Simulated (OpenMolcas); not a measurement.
**A workflow on S**

We compute a series of 9 runs (ROHF/6-31G*, CASSCF(6,4)/6-31G*, CASPT2(6,4)/6-31G*, CASPT2[IPEA 0](6,4)/6-31G*, SC-NEVPT2(6,4)/6-31G*, PC-NEVPT2(6,4)/6-31G*, MC-PDFT[tPBE](6,4)/6-31G*, MC-PDFT[ftPBE](6,4)/6-31G*, and more) of S. 

The results are computed with OpenMolcas 26.06.

### 1 The energy at ROHF/6-31G(d) (spherical functions) (run 1)

step1.inp reads:

```
* S Hartree-Fock
>>> EXPORT MOLCAS_PRINT=2

&GATEWAY
  BasLib=$CurrDir
  Coord
  1
  angstrom
  S        0.000000       0.000000       0.000000
  Basis=6-31Gs
  Group=NoSym

&SEWARD

&SCF
  UHF
  Spin=3
  PrOrbitals=1

&RASSCF
  FileOrb=$Project.UnaOrb
  Spin=3
  Nactel=2 0 0
  Inactive=7
  Ras2=2
  OutOrbitals=Canonical
  OrbListing=Nothing
```

The basis set 6-31G* is read from a file made from the Basis Set Exchange's data (not shown).

Command:

```
export MOLCAS_MEM=1860
pymolcas step1.inp > step1.log
```

The program printed:

```text
--- Start Module: gateway ---
[...]
--- Stop Module: gateway /rc=_RC_ALL_IS_WELL_ ---
[...]
      Basis functions           18
[...]
--- Start Module: scf ---
[...]
       Convergence after  21 Iterations
[...]
::    Total SCF energy                               -397.4746354416
[...]
      Total spin, S                                     1.0018968529
[...]
--- Stop Module: scf /rc=_RC_ALL_IS_WELL_ ---
[...]
--- Start Module: rasscf ---
[...]
      Number of active orbitals                  2
[...]
      Spin quantum number                      1.0
[...]
      Active orbitals                            2
[...]
      Number of CSFs                             1
[...]
      Number of root(s) required                 1
[...]
      Convergence after  7 iterations
[...]
      printout of CI-coefficients larger than  0.05 for root  1
      energy=    -397.471071
      conf/sym  11     Coeff  Weight
             1  uu   1.00000 1.00000
      Natural orbitals and occupation numbers for root  1
      sym 1:   1.000000   1.000000
      ************************************************************************************************************************
      *                                                    Final results                                                     *
[...]
::    RASSCF root number  1 Total energy:   -397.47107082
[...]
      Total electronic charge=   16.000000
      Total            charge=   -0.000000
[...]
      Dipole Moment (debye):
      Origin of the operator (angstrom)=    0.0000    0.0000    0.0000
                   X=  2.7035E-15               Y= -2.1663E-14               Z= -1.1091E-14           Total=  2.4487E-14
      Quadrupole Moment (debye*angstrom):
[...]
--- Stop Module: rasscf /rc=_RC_ALL_IS_WELL_ ---
[...]
```

Wall time 4.2 s (1 thread of AMD EPYC 7R43 (Zen 3), shared host); peak memory 0.37 GiB.

### 2 The S atom: the energy at CASSCF(6,4)/6-31G(d) (spherical functions) (run 2)

step2.inp reads:

```
&GATEWAY
  BASLIB=$CurrDir
  COORD
  1
  angstrom
  S        0.000000       0.000000       0.000000
  BASIS=6-31Gs
  GROUP=NoSym

&SEWARD

&RASSCF
  FILEORB=$CurrDir/step1.RasOrb
  SPIN=3
  NACTEL=6 0 0
  INACTIVE=5
  RAS2=4
  ORBLISTING=Nothing
```

The basis set 6-31G* is read from a file made from the Basis Set Exchange's data (not shown).

Run the same way, it converges to -397.47107 Eh (log not shown).

Runs 3 to 8 aren't shown in full; the table further down has their settings and results.

### 3 The S atom: a single-point energy at MRCI(6,4)/6-31G(d) (spherical functions) (run 9)

step9.input reads:

```
&gateway
 baslib
 $CurrDir
 coord
 1
 angstrom
 S        0.000000       0.000000       0.000000
 basis
 6-31Gs
 group
 NoSym

&seward

&rasscf
 fileorb
 $CurrDir/step2.RasOrb
 spin
 3
 nactel
 6 0 0
 inactive
 5
 ras2
 4
 orblisting
 Nothing

&motra
 lumorb
 frozen
 5

&guga
 electrons
 6
 spin
 3
 inactive
 0
 active
 4
 ciall
 1

&mrci
 sdci
```

The basis set 6-31G* is read from a file made from the Basis Set Exchange's data (not shown).

Run the same way, it converges to -397.56682 Eh (log not shown).

### 4 The series

```tsv
run	level	active rule	inactive	energy (Eh)	dipole moment (D) of the reference	wall time
1	ROHF/6-31G* (spherical functions)	–	–	-397.471071	0.00	4.2 s
2	CASSCF(6,4)/6-31G* (spherical functions)	full valence	5	-397.471071	0.00	2.7 s
3	CASPT2(6,4)/6-31G* (spherical functions)	full valence	5	-397.552074	0.00	2.9 s
4	CASPT2[IPEA 0](6,4)/6-31G* (spherical functions)	full valence	5	-397.557783	0.00	2.9 s
5	SC-NEVPT2(6,4)/6-31G* (spherical functions)	full valence	5	-397.546065	0.00	2.8 s
6	PC-NEVPT2(6,4)/6-31G* (spherical functions)	full valence	5	-397.546377	0.00	2.8 s
7	MC-PDFT[tPBE](6,4)/6-31G* (spherical functions)	full valence	5	-397.897899	0.00	3.3 s
8	MC-PDFT[ftPBE](6,4)/6-31G* (spherical functions)	full valence	5	-397.979469	0.00	3.3 s
9	MRCI(6,4)/6-31G* (spherical functions)	full valence	5	-397.566820	0.00	2.9 s
```

### 5 Results

```
                                     quantity          value
                  S atom, run 9: total energy  -397.56682 Eh
S atom, run 9: dipole moment (CASSCF density)         0.00 D
```

In words: Below the ROHF energy at the same shape and in the same basis (6-31G*): CASSCF(6,4) +0.0 mEh; CASPT2(6,4) -81.0 mEh; CASPT2[IPEA 0](6,4) -86.7 mEh; SC-NEVPT2(6,4) -75.0 mEh; PC-NEVPT2(6,4) -75.3 mEh; MRCI(6,4) -95.7 mEh. Active-space methods hold only the correlation inside their space unless a perturbation or CI step follows. All runs together took 28 s, the longest 4.2 s.
